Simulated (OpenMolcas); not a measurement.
# C7H13N (SMILES CCCCCCC#N): HF/ANO-L-VDZP (RICD fitting, fitting threshold 0.0001), part 2 of 2

OpenMolcas 26.06. Earlier steps stand in the parts before.

## Step 3: The triplet, same level

job.inp

```
>>> EXPORT MOLCAS_PRINT=2
&GATEWAY
COORD
21
bohr
C     -1.77333789    -5.64455524     0.11774883
C      0.02394283    -3.67925897    -0.97662936
C     -0.78992442    -0.99320226    -0.30590887
C      1.01391365     0.97577898    -1.40285709
C      0.11166392     3.69458465    -1.02561106
C      0.16956513     4.53645764     1.74990529
C      2.70253513     4.46617872     2.74310755
N      4.72444759     4.41065857     3.50134126
H     -1.16732162    -7.54089541    -0.39058749
H     -3.67901331    -5.35918770    -0.60010143
H     -1.82857459    -5.51110278     2.16859301
H      0.09057457    -3.87998568    -3.03027033
H      1.92850330    -4.01064134    -0.25390360
H     -2.69372900    -0.65977898    -1.03676044
H     -0.86175291    -0.82257888     1.74954624
H      1.21123886     0.63356848    -3.42960725
H      2.88081189     0.75309366    -0.54957015
H     -1.82007082     3.88612729    -1.72872146
H      1.31564623     4.96155153    -2.12518600
H     -1.02351346     3.31055451     2.90649327
H     -0.53558618     6.47261433     1.91899798
BASIS = ANO-L-VDZP
GROUP = NoSym
RICD
ACD
CDTHRESHOLD = 0.0001
&SEWARD
&SCF
UHF
SPIN = 3
PRORBITALS = 1 1
&ALASKA
```

The run is started by

```console
$ export MOLCAS_MEM=1860
$ pymolcas job.inp > job.log
```

The program printed:

```text
--- Start Module: gateway ---

                                              &GATEWAY

                       available to each process: 1.9 GB of memory, 1 thread

++    Symmetry information:
      ---------------------

                    Character Table for C1

                             E
                    a        1  x, y, xy, Rz, z, xz, Ry, yz, Rx, I
--

++    Basis set information:
      ----------------------

      Basis set label: C.ANO-L...3S2P1D.

      Electronic valence basis set:
      ------------------
      Associated Effective Charge   6.000000 au
      Associated Actual Charge      6.000000 au
      Nuclear Model: Point charge

      Shell  nPrim  nBasis  Cartesian Spherical Contaminant
         s      14       3        X
         p       9       2        X
         d       4       1                 X

      Basis set label: N.ANO-L...3S2P1D.

      Electronic valence basis set:
      ------------------
      Associated Effective Charge   7.000000 au
      Associated Actual Charge      7.000000 au
      Nuclear Model: Point charge

      Shell  nPrim  nBasis  Cartesian Spherical Contaminant
         s      14       3        X
         p       9       2        X
         d       4       1                 X

      Basis set label: H.ANO-L...2S1P.

      Electronic valence basis set:
      ------------------
      Associated Effective Charge   1.000000 au
      Associated Actual Charge      1.000000 au
      Nuclear Model: Point charge

      Shell  nPrim  nBasis  Cartesian Spherical Contaminant
         s       8       2        X
         p       4       1        X
--

++    Molecular structure info:
      -------------------------

                    ************************************************
                    **** Cartesian Coordinates / bohr, angstrom ****
                    ************************************************

     Center  Label                x              y              z                     x              y              z
        1      C1              -1.773338      -5.644555       0.117749             -0.938410      -2.986970       0.062310
        2      C2               0.023943      -3.679259      -0.976629              0.012670      -1.946980      -0.516810
        3      C3              -0.789924      -0.993202      -0.305909             -0.418010      -0.525580      -0.161880
[... 17 lines of this table left out ...]
       21      H21             -0.535586       6.472614       1.918998             -0.283420       3.425160       1.015490

                    *************************************************
                    **** InterNuclear Distances / bohr, angstrom ****
                    *************************************************

     Atom centers         bohr        angstrom
    9 H9        1 C1      2.054694        1.087297
   11 H11       1 C1      2.055924        1.087948
   10 H10       1 C1      2.056293        1.088144
[... 5 lines of this table left out ...]
   16 H16       4 C4      2.064888        1.092692
   19 H19       5 C5
   20 H20       6 C6      2.064938        1.092718
   14 H14       3 C3      2.066346        1.093463
   21 H21       6 C6      2.067494        1.094071
[... 80 lines of this table left out ...]
   15 H15       6 C6      5.457370        2.887916
--

            Nuclear Potential Energy            353.30481378 au

--- Stop Module: gateway /rc=_RC_ALL_IS_WELL_ ---

--- Start Module: seward ---

                                              &SEWARD

                       available to each process: 1.9 GB of memory, 1 thread

               SEWARD will generate:
                  Multipole Moment integrals up to order  2
                  Kinetic Energy integrals
                  Nuclear Attraction integrals (point charge)
                  One-Electron Hamiltonian integrals
                  Velocity integrals
                  Orbital angular momentum around (  0.6969   0.8479   0.4985 )
                  Velocity quadrupole around (  0.6969   0.8479   0.4985 )
                  RI decomposed two-electron repulsion integrals stored Cholesky style
                   - aCD auxiliary basis
                   - CD Threshold:   1.00E-04

                   Integrals are discarded if absolute value <: 1.00E-14
                   Integral cutoff threshold is set to       <: 1.00E-16

            Nuclear Potential Energy            353.30481378 au

      Basis set specifications :
      Symmetry species         a
      Basis functions          177

--- Stop Module: seward /rc=_RC_ALL_IS_WELL_ ---
--- Module seward spent 24 seconds ---

--- Start Module: scf ---

                                                &SCF

                       available to each process: 1.9 GB of memory, 1 thread

++    Input section:
      --------------

      Header of the integral files:

      Cartesian coordinates in angstrom:
      -----------------------------------------------------
      No.  Label        X            Y            Z
      -----------------------------------------------------
       1   C1        -0.93841000  -2.98697000   0.06231000
       2   C2         0.01267000  -1.94698000  -0.51681000
       3   C3        -0.41801000  -0.52558000  -0.16188000
[... 17 lines of this table left out ...]
      21   H21       -0.28342000   3.42516000   1.01549000
      -----------------------------------------------------
      Nuclear repulsion energy =  353.30481378
--

++    Orbital specifications:
      -----------------------

[... 39 lines left out ...]
++ Convergence information
                               UHF SCF        iterations: Energy and convergence statistics
[... 66 lines left out ...]
       Convergence after  63 Iterations
[... 3 lines left out ...]
 *                                             SCF/KS-DFT Program, Final results                                             *
 *                                                       Final Results                                                       *
[... 198 lines left out ...]
      Title: Natural orbitals
[... 35 lines left out ...]
          Orbital           81        82        83        84        85        86        87        88        89        90
          Energy            0.9352    0.8577    1.8252    1.6518    2.3658    2.5025    1.4859    2.1388    2.2234    0.8002
          Occ. No.          0.0000    0.0000    0.0000    0.0000    0.0000    0.0000    0.0000    0.0000    0.0000    0.0000

          Orbital           91        92        93        94        95        96        97        98        99       100
          Energy            0.3834    3.3456    1.9672    1.0953    1.1093    2.2288    2.9781    1.4915    2.2913    1.7213
          Occ. No.          0.0000    0.0000    0.0000    0.0000    0.0000    0.0000    0.0000    0.0000    0.0000    0.0000

          Orbital          101       102       103       104       105       106       107       108       109       110
          Energy            1.3018    2.1319    0.7295    1.6126    1.8932    2.3411    1.8293    1.3627    1.3307    1.9401
          Occ. No.          0.0000    0.0000    0.0000    0.0000    0.0000    0.0000    0.0000    0.0000    0.0000    0.0000

          Orbital          111       112       113       114       115       116       117       118       119       120
          Energy            2.0998    1.3102    1.4475    0.9723    1.3110    2.2193    3.4771    1.8649    2.4466    3.1632
          Occ. No.          0.0000    0.0000    0.0000    0.0000    0.0000    0.0000    0.0000    0.0000    0.0000    0.0000

          Orbital          121       122       123       124       125       126       127       128       129       130
          Energy            2.1185    0.7692    1.1068    1.6033    0.7371    2.8423    3.0335    2.6339    1.4213    2.7074
          Occ. No.          0.0000    0.0000    0.0000    0.0000    0.0000    0.0000    0.0000    0.0000    0.0000    0.0000

          Orbital          131       132       133       134       135       136       137       138       139       140
          Energy            2.9951    0.8268    2.5039    3.1888    1.9200    2.6808    2.8932    3.0979    2.3425    1.8911
          Occ. No.          0.0000    0.0000    0.0000    0.0000    0.0000    0.0000    0.0000    0.0000    0.0000    0.0000

          Orbital          141       142       143       144
          Energy            1.4498    1.1083    3.3692    1.3162
          Occ. No.          0.0000    0.0000    0.0000    0.0000

--

++    Molecular properties:
      ---------------------

      Charge (e):
                      =   -0.0000
      Dipole Moment (debye):
      Origin of the operator (angstrom)=    0.3688    0.4487    0.2638
                   X= -2.9275E+00               Y= -2.9304E-01               Z= -1.4135E+00           Total=  3.2641E+00
      Quadrupole Moment (debye*angstrom):
      Origin of the operator (angstrom)=    0.3688    0.4487    0.2638
                  XX= -6.0102E+01              XY= -5.8568E+00              XZ= -5.2953E+00              YY= -5.2238E+01
                  YZ= -2.1306E+00              ZZ= -5.4163E+01
      In traceless form (debye*angstrom)
                  XX= -6.9013E+00              XY= -8.7852E+00              XZ= -7.9429E+00              YY=  4.8942E+00
                  YZ= -3.1959E+00              ZZ=  2.0071E+00
--

--- Stop Module: scf /rc=_RC_ALL_IS_WELL_ ---
--- Module scf spent 2 minutes 32 seconds ---

--- Start Module: alaska ---

                                              &ALASKA

                       available to each process: 1.9 GB of memory, 1 thread

                     Threshold for contributions to the gradient: 1.000E-07

                    ********************************************
                    * Symmetry Adapted Cartesian Displacements *
                    ********************************************

           Irreducible representation : a
           Basis function(s) of irrep: x, y, xy, Rz, z, xz, Ry, yz, Rx, I

 Basis Label        Type   Center Phase
   1   C1           x         1     1
   2   C1           y         1     1
   3   C1           z         1     1
   4   C2           x         2     1
   5   C2           y         2     1
   6   C2           z         2     1
   7   C3           x         3     1
   8   C3           y         3     1
   9   C3           z         3     1
  10   C4           x         4     1
  11   C4           y         4     1
  12   C4           z         4     1
  13   C5           x         5     1
  14   C5           y         5     1
  15   C5           z         5     1
  16   C6           x         6     1
  17   C6           y         6     1
  18   C6           z         6     1
  19   C7           x         7     1
  20   C7           y         7     1
  21   C7           z         7     1
  22   N8           x         8     1
  23   N8           y         8     1
  24   N8           z         8     1
  25   H9           x         9     1
  26   H9           y         9     1
  27   H9           z         9     1
  28   H10          x        10     1
  29   H10          y        10     1
  30   H10          z        10     1
  31   H11          x        11     1
  32   H11          y        11     1
  33   H11          z        11     1
  34   H12          x        12     1
  35   H12          y        12     1
  36   H12          z        12     1
  37   H13          x        13     1
  38   H13          y        13     1
  39   H13          z        13     1
  40   H14          x        14     1
  41   H14          y        14     1
  42   H14          z        14     1
  43   H15          x        15     1
  44   H15          y        15     1
  45   H15          z        15     1
  46   H16          x        16     1
  47   H16          y        16     1
  48   H16          z        16     1
  49   H17          x        17     1
  50   H17          y        17     1
  51   H17          z        17     1
  52   H18          x        18     1
  53   H18          y        18     1
  54   H18          z        18     1
  55   H19          x        19     1
  56   H19          y        19     1
  57   H19          z        19     1
  58   H20          x        20     1
  59   H20          y        20     1
  60   H20          z        20     1
  61   H21          x        21     1
  62   H21          y        21     1
  63   H21          z        21     1

                     No automatic utilization of translational and rotational invariance of the energy is employed.

 RI-ERI gradients!

 **************************************************
 *              Molecular gradients               *
 **************************************************

  Irreducible representation: a
 ------------------------------------------------------------------------------------------
                              X                       Y                       Z
 ------------------------------------------------------------------------------------------
  C1               -2.81083764206658E-03    9.15021725806930E-04    1.82511702951604E-03
  C2                4.24202327911427E-03   -7.13283491658778E-04   -3.04368058663895E-03
  C3               -6.48775635458687E-03    1.98970717329283E-03    3.09984382926087E-03
[... 17 lines of this table left out ...]
  H21               5.51050674251341E-03   -4.29136341986158E-04    1.58386473237415E-03
 ------------------------------------------------------------------------------------------

--- Stop Module: alaska /rc=_RC_ALL_IS_WELL_ ---
--- Module alaska spent 2 minutes 16 seconds ---

.##################.
.# Happy landing! #.
.##################.

    Timing: Wall=314.29 User=307.10 System=7.10
```

It took 5.2 min on 1 thread of Arm Neoverse V1, shared host; peak memory 0.41 GiB.

## Step 4: Outcome

The summary covers parts 1 to 2.

At HF/ANO-L-VDZP (RICD fitting, fitting threshold 0.0001):

| quantity | value |
| --- | --- |
| singlet: total energy | -327.18974 Eh |
| singlet: dipole moment | 4.24 D |
| singlet: HOMO energy | -12.28 eV |
| singlet: LUMO energy | 2.49 eV |
| singlet: HOMO–LUMO gap | 14.77 eV |
| singlet: largest force on an atom | 2.337 eV/Å |
| triplet: total energy | -326.97425 Eh |
| triplet: dipole moment | 3.26 D |
| triplet: HOMO energy (highest over α and β) | -6.36 eV |
| triplet: LUMO energy (lowest over α and β) | 0.10 eV |
| triplet: ⟨S²⟩ | 2.020 |
| triplet: largest force on an atom | 17.270 eV/Å |
| vertical energy of the triplet above the singlet | 5.864 eV |

What this shows: At this shape the triplet lies 5.86 eV (135 kcal/mol) above the singlet. The largest force (singlet) is 2.34 eV/Å: the shape isn't a stationary point for this species at this level. Mulliken charges (singlet) run from -0.26 on N8 to +0.18 on C7; they depend strongly on the basis. Mulliken charges (triplet) run from -0.20 on N8 to +0.15 on C7; they depend strongly on the basis.
